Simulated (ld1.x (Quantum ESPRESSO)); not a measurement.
# Pseudopotential generation for cadmium: TM, LDA (PZ)

Do these settings give a usable potential? It is generated, then checked for transferability, scattering, ghosts and hardness.

Method: ld1.x (Quantum ESPRESSO) 7.5, LDA (PZ), scalar-relativistic.

**1. Settings**

The settings as typed:

```json
{
 "element": "cadmium (Cd, Z = 48)",
 "type": "norm-conserving Troullier–Martins (Kleinman–Bylander form)",
 "frozen core": "[Ar] 3d10",
 "valence charge": "20",
 "reference configuration": "4s2 4p6 4d10 5s1 5p0 (charge +1)",
 "partial waves": "4s (bound): rc 1.40 bohr; 4p (bound): rc 1.50 bohr; 4d (bound): rc 1.30 bohr",
 "occupied shells without a wave": "5s",
 "local potential": "all-electron potential smoothed inside 1.20 bohr (lloc = -1)",
 "core correction": "a·sin(br)/r model core, default radius (core density twice the valence density)"
}
```

**2. Generating the potential**

Input file Cd.in:

```
 &input
   title='Cd', zed=48., rel=1, dft='PZ', iswitch=3,
   config='[Kr] 4d10 5s1 5p0',
   nld=3, rlderiv=1.65, eminld=-10.0, emaxld=5.0, deld=0.04
 /
 &inputp
   pseudotype=2, tm=.true., lloc=-1, rcloc=1.20,
   nlcc=.true.,
   file_pseudopw='Cd.UPF', file_wfcaegen='ae.wfc', file_wfcncgen='nc.wfc', file_beta='beta', file_chi='chi'
 /
3
4S  1  0   2.00   0.00  1.40  1.40  0.0
4P  2  1   6.00   0.00  1.50  1.50  0.0
4D  3  2  10.00   0.00  1.30  1.30  0.0
 &test
   configts(1)='4s2 4p6 4d10 5s1 5p0'
 /
```

Run with:

```
$ ld1.x < Cd.in > Cd.out
```

Output in Cd.out (without the banner and most projector matrices):

```text
     Program LD1 v.7.5
     --------------------------- All-electron run ----------------------------

     Cd
     scalar relativistic calculation

     atomic number is 48.00
     dft =PZ   lsd =0 sic =0 latt =0  beta=0.20 tr2=1.0E-14
     Exchange-correlation= PZ
                           (   1   1   0   0   0   0   0)
     mesh =1239 r(mesh) =  99.86297 a.u. xmin = -7.00 dx = 0.01250
     1 Ry =  13.60569312 eV, c = 137.03599908

     n l     nl                  e(Ry)          e(Ha)          e(eV)
     1 0     1S 1( 2.00)     -1947.8888      -973.9444    -26502.3778
     2 0     2S 1( 2.00)      -289.8070      -144.9035     -3943.0251
     2 1     2P 1( 6.00)      -260.2754      -130.1377     -3541.2274
     3 0     3S 1( 2.00)       -54.5077       -27.2539      -741.6157
     3 1     3P 1( 6.00)       -44.8197       -22.4099      -609.8034
     4 0     4S 1( 2.00)        -8.4345        -4.2172      -114.7569
     4 1     4P 1( 6.00)        -5.5795        -2.7897       -75.9127
     3 2     3D 1(10.00)       -29.6096       -14.8048      -402.8596
     4 2     4D 1(10.00)        -1.5247        -0.7623       -20.7442
     5 0     5S 1( 1.00)        -0.9891        -0.4946       -13.4578
     5 1     5P 1( 0.00)        -0.5598        -0.2799        -7.6160

     final scf error:  4.0E-16 reached in  27 iterations

     Etot =  -11178.511514 Ry,   -5589.255757 Ha, -152091.397234 eV

     Ekin =   11629.159702 Ry,    5814.579851 Ha,  158222.778188 eV
     Encl =  -27007.723675 Ry,  -13503.861838 Ha, -367458.800276 eV
     Eh   =    4498.005642 Ry,    2249.002821 Ha,   61198.484434 eV
     Exc  =    -297.953184 Ry,    -148.976592 Ha,   -4053.859580 eV

     normalization and overlap integrals

     s(1S/1S) =  1.000000  <r> =   0.0304  <r2> =    0.0013  r(max) =   0.0198
     s(2S/2S) =  1.000000  <r> =   0.1318  <r2> =    0.0205  r(max) =   0.1112
     s(2P/2P) =  1.000000  <r> =   0.1149  <r2> =    0.0161  r(max) =   0.0888
     s(3S/3S) =  1.000000  <r> =   0.3590  <r2> =    0.1474  r(max) =   0.3259
     s(3P/3P) =  1.000000  <r> =   0.3576  <r2> =    0.1484  r(max) =   0.3178
     s(4S/4S) =  1.000000  <r> =   0.8786  <r2> =    0.8755  r(max) =   0.7916
     s(4P/4P) =  1.000000  <r> =   0.9598  <r2> =    1.0567  r(max) =   0.8427
     s(3D/3D) =  1.000000  <r> =   0.3350  <r2> =    0.1335  r(max) =   0.2668
     s(4D/4D) =  1.000000  <r> =   1.2749  <r2> =    1.9693  r(max) =   0.9790
     s(5S/5S) =  1.000000  <r> =   2.6206  <r2> =    7.8061  r(max) =   2.2340
     s(5P/5P) =  1.000000  <r> =   3.3679  <r2> =   12.9980  r(max) =   2.7977

     ------------------------ End of All-electron run ------------------------

     --------------------- Generating NC pseudopotential ---------------------

      Generating local potential from pseudized AE potential:
      Matching radius rcloc =   1.2000

      Local pseudo, rcloc= 1.196 Estimated cut-off energy=    17.36 Ry

      Computing core charge for nlcc:

       r > 0.57 : true rho core
       r < 0.57 : rho core = a sin(br)/r    a=  49.11  b=   4.72

      Integrated core pseudo-charge :   8.55

      Wfc   4S  rcut= 1.389  Using Troullier-Martins method

      Wfc   4P  rcut= 1.498  Using Troullier-Martins method

      Wfc   4D  rcut= 1.289  Using Troullier-Martins method

     ------------------- End of pseudopotential generation -------------------

     [... the all-electron block is printed once more ...]


     Computing logarithmic derivative in   1.64472
     Computing logarithmic derivative in   1.64472
     Computing the partial wave expansion
     R is outside the sphere for l=    0 j= 0.00
     R is outside the sphere for l=    1 j= 0.00
     R is outside the sphere for l=    2 j= 0.00

     ---------------------- Testing the pseudopotential ----------------------

     Cd
     scalar relativistic calculation

     atomic number is 48.00   valence charge is 20.00
     dft =PZ   lsd =0 sic =0 latt =0  beta=0.20 tr2=1.0E-14
     mesh =1239 r(mesh) =  99.86297 xmin = -7.00 dx = 0.01250

     n l     nl             e AE (Ry)        e PS (Ry)    De AE-PS (Ry)
     1 0     4S   1( 2.00)       -8.43448       -8.43447       -0.00000
     2 1     4P   1( 6.00)       -5.57948       -5.57948        0.00000
     3 2     4D   1(10.00)       -1.52467       -1.52468        0.00001
     2 0     5S   1( 1.00)       -0.98913       -1.08456        0.09543  !
     3 1     5P   1( 0.00)       -0.55977       -0.56658        0.00682  !

     eps = 7.4E-15  iter = 17

     Etot =  -11178.511514 Ry,   -5589.255757 Ha, -152091.397234 eV
     Etotps =  -361.643268 Ry,    -180.821634 Ha,   -4920.407323 eV

     Ekin =     122.227218 Ry,      61.113609 Ha,    1662.986018 eV
     Encl =    -732.882050 Ry,    -366.441025 Ha,   -9971.368272 eV
     Ehrt =     279.487275 Ry,     139.743637 Ha,    3802.618091 eV
     Ecxc =     -57.939703 Ry,     -28.969851 Ha,    -788.309816 eV
     (Ecc =     -23.134993 Ry,     -11.567497 Ha,    -314.767616 eV)
     Epseu=      27.463993 Ry,      13.731996 Ha,     373.666656 eV

     ---------------------- End of pseudopotential test ----------------------
```

Run time: 3.3 s. Hardware: 1 thread, shared host. (Generation and the later configuration tests together.)

All-electron and pseudo partial waves u(r) = r·R(r), from the program's wave files:

| r (bohr) | 4p AE | 4p PS | 4d AE | 4d PS |
| --- | --- | --- | --- | --- |
| 0.075 | 0.4108 | 0.0225 | -0.1477 | 0.0026 |
| 0.150 | -0.1238 | 0.0883 | -0.4084 | 0.0202 |
| 0.225 | -0.5842 | 0.1920 | -0.4834 | 0.0644 |
| 0.300 | -0.5940 | 0.3249 | -0.3646 | 0.1409 |
| 0.375 | -0.2974 | 0.4761 | -0.1385 | 0.2478 |
| 0.450 | 0.1081 | 0.6331 | 0.1188 | 0.3767 |
| 0.525 | 0.4935 | 0.7831 | 0.3600 | 0.5143 |
| 0.600 | 0.7980 | 0.9144 | 0.5621 | 0.6460 |
| 0.675 | 1.0054 | 1.0175 | 0.7174 | 0.7596 |
| 0.750 | 1.1225 | 1.0860 | 0.8273 | 0.8473 |
| 0.825 | 1.1663 | 1.1176 | 0.8972 | 0.9065 |
| 0.900 | 1.1555 | 1.1136 | 0.9345 | 0.9387 |
| 0.975 | 1.1074 | 1.0787 | 0.9464 | 0.9482 |
| 1.050 | 1.0359 | 1.0195 | 0.9393 | 0.9399 |
| 1.125 | 0.9516 | 0.9440 | 0.9185 | 0.9186 |
| 1.200 | 0.8621 | 0.8593 | 0.8881 | 0.8881 |
| 1.275 | 0.7726 | 0.7719 | 0.8515 | 0.8515 |
| 1.350 | 0.6865 | 0.6864 | 0.8110 | 0.8110 |
| 1.425 | 0.6058 | 0.6058 | 0.7684 | 0.7684 |
| 1.500 | 0.5316 | 0.5316 | 0.7251 | 0.7251 |
| 1.575 | 0.4643 | 0.4643 | 0.6820 | 0.6820 |
| 1.650 | 0.4040 | 0.4040 | 0.6397 | 0.6397 |
| 1.725 | 0.3504 | 0.3504 | 0.5988 | 0.5988 |
| 1.800 | 0.3030 | 0.3030 | 0.5595 | 0.5595 |
| 1.875 | 0.2614 | 0.2614 | 0.5219 | 0.5219 |
| 1.950 | 0.2251 | 0.2251 | 0.4863 | 0.4863 |

(Continued in part 2 of 2.)
